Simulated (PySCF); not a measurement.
# 1-cyclobutylethanol: a tour of settings

Aim: see how 1-cyclobutylethanol (`C[C@@H](O)C1CCC1`) answers to the choice of functional, basis, grid and SCF options, and what happens with inputs that are wrong on purpose.

Computed with PySCF 2.14.0, with density-fitted response routines of our own, on a single molecule in the gas phase. Atoms are numbered from 0 throughout.

## 1. Starting geometry

19 atoms, charge 0, multiplicity 1; geometry from: GFN2-xTB.

Bonds of the start (Å): C0–C1 1.53, C1–O2 1.41, C1–C3 1.53, C3–C4 1.54, C4–C5 1.54, C5–C6 1.54, C6–C3 1.54, C0–H7 1.09, C0–H8 1.09, C0–H9 1.09, C1–H10 1.10, O2–H11 0.96, C3–H12 1.09, C4–H13 1.09, C4–H14 1.09, C5–H15 1.09, C5–H16 1.09, C6–H17 1.09, C6–H18 1.09.

## 2. Chemical shifts: PBE0/pcSseg-1

What the job is given:

```
{"job": {"kind": "nmr", "xc": "PBE0", "basis": "pcSseg-1"}, "charge": 0, "multiplicity": 1}
C     -2.128775    -0.532689     0.645920
C     -1.093698    -0.373151    -0.468984
O     -1.668012     0.198740    -1.626173
C      0.106164     0.443509     0.012399
C      1.282651     0.560632    -0.975018
C      2.243921     0.079373     0.121827
C      1.043532    -0.236138     1.027150
H     -1.692254    -1.052919     1.493436
H     -2.981006    -1.101095     0.281669
H     -2.477487     0.443686     0.980292
H     -0.752605    -1.361381    -0.796849
H     -1.982579     1.082417    -1.403371
H     -0.243247     1.421041     0.357201
H      1.471501     1.558638    -1.364517
H      1.193156    -0.129715    -1.810793
H      2.880814     0.870310     0.511828
H      2.866846    -0.772380    -0.141329
H      1.067772     0.213023     2.017644
H      0.853502    -1.302651     1.130206
```

With the program's defaults for keys left out, this is: GIAO PBE0/pcSseg-1 NMR shielding, non-relativistic, gas phase.

Started as:

```
> OMP_NUM_THREADS=1 python probes_run.py task.json out
```

The driver reads the jobs from task.json and runs them one after another.

The log of the run:

```text
coarse grid: 15048 points
cycle   1  E = -310.5019985889  dE =  8.082e-01  |g| = 6.756e-01  |ddm| = 3.739e+00
cycle   2  E = -310.4464739041  dE =  5.552e-02  |g| = 8.880e-01  |ddm| = 1.264e+00
cycle   3  E = -310.5958153292  dE = -1.493e-01  |g| = 7.994e-02  |ddm| = 7.736e-01
cycle   4  E = -310.5968693360  dE = -1.054e-03  |g| = 3.421e-02  |ddm| = 8.161e-02
cycle   5  E = -310.5971314618  dE = -2.621e-04  |g| = 5.922e-03  |ddm| = 3.383e-02
cycle   6  E = -310.5971380066  dE = -6.545e-06  |g| = 2.109e-03  |ddm| = 6.748e-03
final grid: 142920 points
cycle   7  E = -310.6520883862  dE = -4.796e-05  |g| = 1.224e-02  |ddm| = 3.784e-02
cycle   8  E = -310.6520597987  dE =  2.859e-05  |g| = 1.695e-02  |ddm| = 2.460e-02
cycle   9  E = -310.6521228104  dE = -6.301e-05  |g| = 1.210e-03  |ddm| = 1.443e-02
cycle  10  E = -310.6521230885  dE = -2.781e-07  |g| = 2.666e-04  |ddm| = 1.129e-03
cycle  11  E = -310.6521231013  dE = -1.281e-08  |g| = 5.969e-05  |ddm| = 2.420e-04
cycle  12  E = -310.6521231020  dE = -6.498e-10  |g| = 2.465e-05  |ddm| = 7.090e-05
converged SCF energy = -310.6521231020

GIAO shielding tensors (ppm)
atom      isotropic    diamagn.    paramagn.     s11        s22        s33       span
  0 C      163.290     248.105     -84.816    148.856    153.838    187.175     38.319
  1 C      107.341     243.170    -135.830     83.321    100.525    138.175     54.854
  2 O      267.365     389.745    -122.380    232.426    252.250    317.419     84.993
  3 C      142.388     249.730    -107.342    130.096    139.757    157.309     27.213
  4 C      160.940     248.428     -87.488    149.396    151.634    181.789     32.394
  5 C      170.732     251.825     -81.093    160.888    167.869    183.438     22.549
  6 C      162.079     249.183     -87.104    148.756    154.138    183.343     34.587
  7 H       30.485      30.570      -0.085     25.730     29.985     35.740     10.010
  8 H       30.284      28.770       1.514     26.411     27.494     36.947     10.536
  9 H       31.311      30.914       0.397     27.880     29.803     36.249      8.369
 10 H       28.301      31.860      -3.559     26.482     27.619     30.802      4.320
 11 H       32.374      33.475      -1.100     24.872     29.422     42.828     17.956
 12 H       29.962      34.250      -4.288     27.523     30.350     32.014      4.491
 13 H       29.510      30.751      -1.241     25.896     27.321     35.312      9.416
 14 H       29.537      31.081      -1.544     26.076     28.887     33.649      7.573
 15 H       29.747      30.171      -0.424     26.666     27.025     35.551      8.886
 16 H       29.880      29.846       0.035     26.248     26.782     36.611     10.364
 17 H       29.633      31.232      -1.599     25.923     27.702     35.275      9.352
 18 H       30.135      31.920      -1.785     26.576     29.717     34.111      7.534
```

It took 29 s on 1 thread of Arm Neoverse V1, shared host; peak memory 0.76 GiB.

Shifts follow as δ = σ(reference) − σ, with reference shieldings (ppm) from runs at the same level and on the same kind of geometry: 1H TMS 31.72, 13C TMS 186.9, 17O H2O 336.1. The references are single molecules in the gas phase, so shifts against H2O, NH3 or PH3 are not on the usual liquid scales. Atoms listed in one row are averaged.

```csv
atoms,environment,σ (ppm),δ (ppm),δ scaled to CDCl3
C1,sp3 CH bonded to O,107.3,79.6,75.8
C3,sp3 CH in a ring,142.4,44.5,41.6
C4,sp3 CH2 in a ring,160.9,26.0,23.4
C6,sp3 CH2 in a ring,162.1,24.8,22.3
C0,methyl carbon,163.3,23.6,21.2
C5,sp3 CH2 in a ring,170.7,16.2,13.9
H10,hydrogen on an sp3 CH bonded to O,28.30,3.42,3.33
H13,hydrogen on an sp3 CH2 in a ring,29.51,2.21,2.19
H14,hydrogen on an sp3 CH2 in a ring,29.54,2.18,2.16
H17,hydrogen on an sp3 CH2 in a ring,29.63,2.08,2.07
H15,hydrogen on an sp3 CH2 in a ring,29.75,1.97,1.96
H16,hydrogen on an sp3 CH2 in a ring,29.88,1.84,1.84
H12,hydrogen on an sp3 CH in a ring,29.96,1.75,1.76
H18,hydrogen on an sp3 CH2 in a ring,30.13,1.58,1.60
"H7, H8, H9",hydrogen on a methyl carbon,30.69,1.02,1.07
H11,hydrogen on an alcohol oxygen,32.37,-0.66,–
O2,alcohol oxygen,267.4,68.7,–
```

The scaled column applies a straight-line fit of computed shieldings to shifts measured in CDCl3 (root-mean-square error 0.16 ppm for H, 1.9 ppm for C).

Charges from the same density, by scheme (e):

```
atoms  Mulliken    IAO  Hirshfeld  ESP fit
   C0     -0.22  -0.44      -0.13    -0.56
   C1      0.07   0.10       0.04     0.30
   O2     -0.44  -0.55      -0.23    -0.67
   C3     -0.36  -0.13      -0.03     0.12
   C4     -0.12  -0.27      -0.08    -0.15
   C5     -0.23  -0.27      -0.07    -0.09
   C6     -0.15  -0.27      -0.07    -0.11
```

Mayer bond orders: C0–C1 1.03, C1–O2 0.92, C1–C3 0.96, C3–C4 1.00, C4–C5 1.05, C5–C6 1.05, C6–C3 0.99.

Ring of atoms C3, C4, C5, C6: NICS(0) 1.2, NICS(1) 0.2, NICS(1)zz 5.0 ppm.

Orbitals, density, ELF and potential are computed afterwards from the orbital file.

Frontier orbitals at PBE0/pcSseg-1, with the share of their density that lies nearest to each atom:

```
orbital  energy (eV)                                                     lies on
   HOMO        -7.48                     O2 47 %; C1, C3 about 10 % each; C0 7 %
   LUMO         1.26  H11, H12 about 21 % each; H9, H13 about 10 % each; H17 7 %
```

ELF in a plane through or near 7 of the atoms.

Ten even steps from ' ' (0.00) to '@' (1.00):
```
                                                        
                                                        
                                                        
                                  ..--..                
                      ..::..    ..%%@@%%::              
                  ..::++**==..  ==@@@@@@++              
                ..::==**%%**--  ++@@@@@@++..            
            ..::==##++::++++::  --%%@@%%++++++--        
          ..==**::**%%==##**--..::**::::%%@@@@%%::      
          ::++++**::++::******##++@@##==%%@@@@%%::      
          ..--====%%**--**==%%@@..==%%==++####++        
            ..--##%%--++%%**####::==--      ..          
              ..--==..--++..  ::######**::              
                --******--    ==%%==**##==..            
                ::====--..    **%%####**--..            
                ......        ++****==::..              
                              ..::::..                  
                                                        
                                                        
                                                        
```
The map spans 11.4 Å across and 8.9 Å up, centred on the molecule. Atoms in the plane (x, y in Å): C0 (2.2, 0.6), C1 (1.1, -0.4), O2 (1.6, -1.7), C4 (-1.4, -1.0), C5 (-2.2, 0.3), C6 (-1.0, 1.1), H7 (1.9, 1.7).

On the surface of density 0.002 e/bohr³ the electrostatic potential runs from -1.67 V near O2 to 1.76 V near H11.

## 3. Excited states and response: PBE0/def2-SVPD

Settings changed since step 2:

```diff
@@ -1,2 +1,2 @@
-{"job": {"kind": "nmr", "xc": "PBE0", "basis": "pcSseg-1"}, "charge": 0, "multiplicity": 1}
+{"job": {"kind": "uv", "xc": "PBE0", "basis": "def2-SVPD", "nstates": 6, "ntriplets": 2}, "charge": 0, "multiplicity": 1}
 C     -2.128775    -0.532689     0.645920
```

Level: TDDFT PBE0/def2-SVPD, vertical, gas phase, core orbitals frozen in the response.

The log of the run:

```text
coarse grid: 15048 points
cycle   1  E = -310.3439440363  dE =  7.388e-01  |g| = 6.421e-01  |ddm| = 6.829e+00
cycle   2  E = -310.2715763562  dE =  7.237e-02  |g| = 8.994e-01  |ddm| = 2.163e+00
cycle   3  E = -310.4334125315  dE = -1.618e-01  |g| = 9.005e-02  |ddm| = 1.186e+00
cycle   4  E = -310.4348552835  dE = -1.443e-03  |g| = 3.588e-02  |ddm| = 1.847e-01
cycle   5  E = -310.4351539499  dE = -2.987e-04  |g| = 6.489e-03  |ddm| = 9.345e-02
cycle   6  E = -310.4351624056  dE = -8.456e-06  |g| = 2.300e-03  |ddm| = 2.458e-02
final grid: 142920 points
cycle   7  E = -310.4888512461  dE = -5.458e-05  |g| = 1.155e-02  |ddm| = 2.404e-01
cycle   8  E = -310.4888246674  dE =  2.658e-05  |g| = 1.598e-02  |ddm| = 5.522e-02
cycle   9  E = -310.4888831061  dE = -5.844e-05  |g| = 1.274e-03  |ddm| = 3.140e-02
cycle  10  E = -310.4888834299  dE = -3.238e-07  |g| = 2.987e-04  |ddm| = 2.227e-03
cycle  11  E = -310.4888834475  dE = -1.756e-08  |g| = 6.602e-05  |ddm| = 8.694e-04
cycle  12  E = -310.4888834483  dE = -8.665e-10  |g| = 2.752e-05  |ddm| = 2.692e-04
converged SCF energy = -310.4888834483

Static polarisability (au): isotropic 74.445, principal 65.466 74.324 83.543

Singlet excitations
state   eV       nm        f      main configurations
  1   6.8695    180.5   0.01095   H->L 0.90
  2   7.4784    165.8   0.00756   H->L+1 0.88
  3   7.7042    160.9   0.00806   H->L+3 0.62, H->L+2 0.32
  4   7.8160    158.6   0.00362   H->L+2 0.64, H->L+3 0.32
  5   7.9968    155.0   0.01216   H-1->L 0.94
  6   8.2079    151.1   0.01033   H-2->L 0.84

Triplet excitations (Tamm-Dancoff, eV): 6.6338 7.3907
```

It took 47 s on 1 thread of Arm Neoverse V1, shared host; peak memory 0.96 GiB.

The orbitals next to the gap, with their largest atomic shares:

```
orbital     eV                       atoms
 HOMO−3  -8.91    O2 32 %, C1 10 %, C5 9 %
 HOMO−2  -8.66   C3 17 %, C5 16 %, C4 15 %
 HOMO−1  -8.47   C4 21 %, C6 19 %, C3 17 %
   HOMO  -7.58   O2 43 %, C3 12 %, C1 12 %
   LUMO   0.63  O2 18 %, H11 14 %, C0 12 %
 LUMO+1   0.96  C5 15 %, C6 13 %, H18 11 %
 LUMO+2   1.22    C0 13 %, H7 9 %, H13 9 %
```

With each of the 6 states as a Gaussian band of 0.4 eV half-width at 1/e, the curve within the window shown has maxima at 178 nm (ε 490), 157 nm (ε 1,200) L/(mol cm). Beyond the last state computed it falls off for lack of states. The curve at chosen wavelengths:

(nm, ε (L/mol/cm)): (146, 348), (148, 560), (150, 787), (152, 987), (154, 1126), (156, 1190), (158, 1184), (161, 1075), (163, 960), (165, 833), (167, 709), (169, 606), (171, 534), (173, 496), (175, 486), (177, 489), (179, 490), (181, 476), (183, 441), (186, 356), (188, 289), (190, 221), (192, 161), (194, 112), (196, 74), (198, 47)

Leading natural transition orbitals of singlet state 5: the hole lies on C3, C4 about 16 % each; C6 13 %; H17 10 %; the particle on H11 24 %; H12 19 %; H9, H13 about 10 % each.

Leading natural transition orbitals of singlet state 1: the hole lies on O2 52 %; C1, C3 about 10 % each; C0 7 %; the particle on H11 45 %; H9, H12 about 12 % each; O2 10 %.

Ground-state properties from the same run:

```csv
property,computed
dipole moment (D),1.67
polarisability (Å³),11.03
HOMO–LUMO gap (eV),8.21
−ε(HOMO) (eV),7.58
```

## 4. Chemical shifts: PBE0/pcSseg-1

Settings changed since step 3:

```diff
@@ -1,2 +1,2 @@
-{"job": {"kind": "uv", "xc": "PBE0", "basis": "def2-SVPD", "nstates": 6, "ntriplets": 2}, "charge": 0, "multiplicity": 1}
+{"job": {"kind": "nmr", "xc": "PBE0", "basis": "pcSseg-1", "pop": true, "scf": {"conv": 1e-11}, "grid": 3}, "charge": 0, "multiplicity": 1}
 C     -2.128775    -0.532689     0.645920
```

With the program's defaults for keys left out, this is: GIAO PBE0/pcSseg-1 NMR shielding, non-relativistic, gas phase.

The log of the run:

```text
final grid: 216488 points
cycle   1  E = -310.5573975518  dE =  8.110e-01  |g| = 6.768e-01  |ddm| = 3.737e+00
cycle   2  E = -310.5005259648  dE =  5.687e-02  |g| = 8.927e-01  |ddm| = 1.272e+00
cycle   3  E = -310.6507721813  dE = -1.502e-01  |g| = 8.042e-02  |ddm| = 7.837e-01
cycle   4  E = -310.6518518489  dE = -1.080e-03  |g| = 3.421e-02  |ddm| = 8.319e-02
cycle   5  E = -310.6521159905  dE = -2.641e-04  |g| = 5.899e-03  |ddm| = 3.403e-02
cycle   6  E = -310.6521224997  dE = -6.509e-06  |g| = 2.102e-03  |ddm| = 6.751e-03
cycle   7  E = -310.6521235590  dE = -1.059e-06  |g| = 2.151e-04  |ddm| = 1.874e-03
cycle   8  E = -310.6521235699  dE = -1.088e-08  |g| = 5.603e-05  |ddm| = 2.661e-04
cycle   9  E = -310.6521235706  dE = -6.778e-10  |g| = 2.194e-05  |ddm| = 7.673e-05
cycle  10  E = -310.6521235707  dE = -1.125e-10  |g| = 3.748e-06  |ddm| = 2.039e-05
cycle  11  E = -310.6521235707  dE = -1.592e-12  |g| = 1.122e-06  |ddm| = 4.908e-06
converged SCF energy = -310.6521235707

GIAO shielding tensors (ppm)
atom      isotropic    diamagn.    paramagn.     s11        s22        s33       span
  0 C      163.291     248.105     -84.814    148.854    153.839    187.179     38.325
  1 C      107.343     243.171    -135.828     83.322    100.527    138.179     54.857
  2 O      267.363     389.745    -122.382    232.418    252.247    317.422     85.004
  3 C      142.385     249.730    -107.345    130.094    139.752    157.307     27.213
  4 C      160.940     248.428     -87.489    149.396    151.634    181.789     32.393
  5 C      170.731     251.825     -81.093    160.888    167.870    183.437     22.549
  6 C      162.078     249.183     -87.105    148.755    154.137    183.342     34.587
  7 H       30.485      30.570      -0.085     25.730     29.985     35.740     10.010
  8 H       30.284      28.770       1.514     26.411     27.494     36.947     10.536
  9 H       31.311      30.914       0.397     27.880     29.803     36.250      8.370
 10 H       28.301      31.860      -3.559     26.482     27.619     30.802      4.320
 11 H       32.374      33.475      -1.100     24.872     29.422     42.829     17.956
 12 H       29.962      34.250      -4.288     27.523     30.350     32.013      4.490
 13 H       29.510      30.751      -1.241     25.896     27.321     35.312      9.416
 14 H       29.537      31.081      -1.544     26.076     28.887     33.649      7.573
 15 H       29.747      30.171      -0.424     26.665     27.025     35.551      8.886
 16 H       29.880      29.846       0.035     26.248     26.782     36.611     10.363
 17 H       29.633      31.232      -1.599     25.923     27.702     35.275      9.352
 18 H       30.135      31.920      -1.786     26.576     29.717     34.110      7.534
```

It took 33 s on 1 thread of Arm Neoverse V1, shared host; peak memory 0.86 GiB.

In short: δ C1 79.6, C3 44.5, C4 26.0, C6 24.8, H10 3.42, H13 2.21 ppm.

## 5. Chemical shifts: HSE06/pcSseg-1

Settings changed since step 4:

```diff
@@ -1,2 +1,2 @@
-{"job": {"kind": "nmr", "xc": "PBE0", "basis": "pcSseg-1", "pop": true, "scf": {"conv": 1e-11}, "grid": 3}, "charge": 0, "multiplicity": 1}
+{"job": {"kind": "nmr", "xc": "HSE06", "basis": "pcSseg-1", "pop": true, "scf": {"level_shift": 0.3, "conv": 1e-08}}, "charge": 0, "multiplicity": 1}
 C     -2.128775    -0.532689     0.645920
```

Method: GIAO HSE06/pcSseg-1 NMR shielding, non-relativistic, gas phase.

The log of the run:

```text
final grid: 142920 points
cycle   1  E = -310.5949744489  dE =  7.373e-01  |g| = 6.353e-01  |ddm| = 3.696e+00
cycle   2  E = -310.6270706916  dE = -3.210e-02  |g| = 5.648e-01  |ddm| = 7.997e-01
cycle   3  E = -310.6757273322  dE = -4.866e-02  |g| = 1.045e-01  |ddm| = 2.298e-01
cycle   4  E = -310.6778546394  dE = -2.127e-03  |g| = 1.985e-02  |ddm| = 8.510e-02
cycle   5  E = -310.6779530562  dE = -9.842e-05  |g| = 4.907e-03  |ddm| = 3.105e-02
cycle   6  E = -310.6779595973  dE = -6.541e-06  |g| = 1.757e-03  |ddm| = 8.384e-03
cycle   7  E = -310.6779604650  dE = -8.677e-07  |g| = 4.907e-04  |ddm| = 2.835e-03
cycle   8  E = -310.6779605721  dE = -1.071e-07  |g| = 1.466e-04  |ddm| = 1.153e-03
cycle   9  E = -310.6779605880  dE = -1.582e-08  |g| = 5.781e-05  |ddm| = 5.089e-04
cycle  10  E = -310.6779605909  dE = -2.903e-09  |g| = 2.362e-05  |ddm| = 2.184e-04
level shift removed, Fock matrix diagonalised once more
converged SCF energy = -310.6779605909

GIAO shielding tensors (ppm)
atom      isotropic    diamagn.    paramagn.     s11        s22        s33       span
  0 C      162.527     248.048     -85.521    147.970    153.090    186.521     38.550
  1 C      106.292     243.236    -136.944     82.254     99.479    137.143     54.889
  2 O      266.304     389.781    -123.477    231.001    251.099    316.812     85.810
  3 C      141.449     249.734    -108.285    129.218    138.706    156.423     27.205
  4 C      160.144     248.454     -88.310    148.492    150.884    181.056     32.564
  5 C      169.984     251.804     -81.821    160.090    167.122    182.739     22.649
  6 C      161.292     249.211     -87.919    147.956    153.298    182.622     34.666
  7 H       30.481      30.600      -0.119     25.742     29.988     35.713      9.971
  8 H       30.286      28.762       1.524     26.433     27.509     36.917     10.484
  9 H       31.316      30.934       0.382     27.905     29.822     36.223      8.319
 10 H       28.304      31.899      -3.595     26.495     27.634     30.784      4.289
 11 H       32.386      33.476      -1.090     24.911     29.450     42.797     17.885
 12 H       29.969      34.266      -4.297     27.559     30.359     31.989      4.430
 13 H       29.511      30.750      -1.240     25.915     27.337     35.280      9.365
 14 H       29.542      31.111      -1.570     26.094     28.903     33.629      7.535
 15 H       29.753      30.164      -0.412     26.685     27.048     35.525      8.840
 16 H       29.883      29.849       0.035     26.264     26.800     36.585     10.321
 17 H       29.634      31.241      -1.607     25.943     27.716     35.242      9.299
 18 H       30.138      31.961      -1.823     26.592     29.733     34.090      7.499
```

Wall time 47 s (1 thread of Arm Neoverse V1, shared host); peak memory 1 GiB.

In short: δ C1 79.9, C3 44.8, C4 26.1, C6 24.9, H10 3.41, H13 2.21 ppm.

## 6. Shielding tensors: LC-wPBE/pcSseg-0

Settings changed since step 5:

```diff
@@ -1,2 +1,2 @@
-{"job": {"kind": "nmr", "xc": "HSE06", "basis": "pcSseg-1", "pop": true, "scf": {"level_shift": 0.3, "conv": 1e-08}}, "charge": 0, "multiplicity": 1}
+{"job": {"kind": "nmr", "xc": "LC-wPBE", "basis": "pcSseg-0", "pop": false, "scf": {"max_cycle": 93}}, "charge": 0, "multiplicity": 5}
 C     -2.128775    -0.532689     0.645920
```

Method: LC-wPBE/pcSseg-0.

The log of the run:

```text
NotImplementedError: this response code serves closed shells only; the SCF ended at -309.50270189 Eh with <S^2> = 6.0072
```

Run time: 48 s. Hardware: 1 thread of Arm Neoverse V1, shared host; peak memory 0.58 GiB.

**What went wrong.** The input makes an open shell, and this response code serves closed shells alone. Cure: restore the closed-shell charge and spin, or use an unrestricted response code.

## 7. What came out

| quantity | value |
| --- | --- |
| 13C shifts against TMS (PBE0/pcSseg-1) | 79.6, 44.5, 26.0, 24.8, 23.6, 16.2 ppm |
| 1H shifts against TMS (PBE0/pcSseg-1, means over atoms taken as alike) | 3.42, 2.21, 2.18, 2.08, 1.97, 1.84, 1.75, 1.58, 1.02, -0.66 ppm |
| 17O shifts against H2O (PBE0/pcSseg-1) | 68.7 ppm |
| surface potential, least and greatest | -1.67 V and 1.76 V |
| lowest singlet (PBE0/def2-SVPD) | 6.87 eV (180 nm), f = 0.011 |
| brightest single state of those computed | state 5, 8.00 eV, f = 0.012 |
| lowest triplet | 6.63 eV |
| property runs in this session | 5, of which 1 failed and 0 gave unsound results |

In words: Single values in the summary come from the first run of each kind that ended normally (PBE0/pcSseg-1; PBE0/def2-SVPD), which need not be the best level. C1 (sp3 CH bonded to O) lies farthest downfield among carbon, at 79.6 ppm; pulled downfield by the heteroatom. The most deshielded hydrogen is H10 (hydrogen on an sp3 CH bonded to O), at 3.42 ppm: its carbon carries O, which withdraws density. At PBE0/pcSseg-1: Shielding is most anisotropic at O2 (span 85 ppm, paramagnetic term -122 ppm). The first singlet state (HOMO→LUMO 0.90) lies at 6.87 eV and is weak; of the 6 states computed, the strongest absorption comes from state 5 at 8.00 eV (the last state computed is bright too, and its partners may lie past the list). The lowest triplet lies 0.24 eV below the lowest singlet (triplets in Tamm-Dancoff, singlets in full TDDFT). States above −ε(HOMO) lie where TDDFT describes them poorly and they hang on the basis; the brightest is among them.
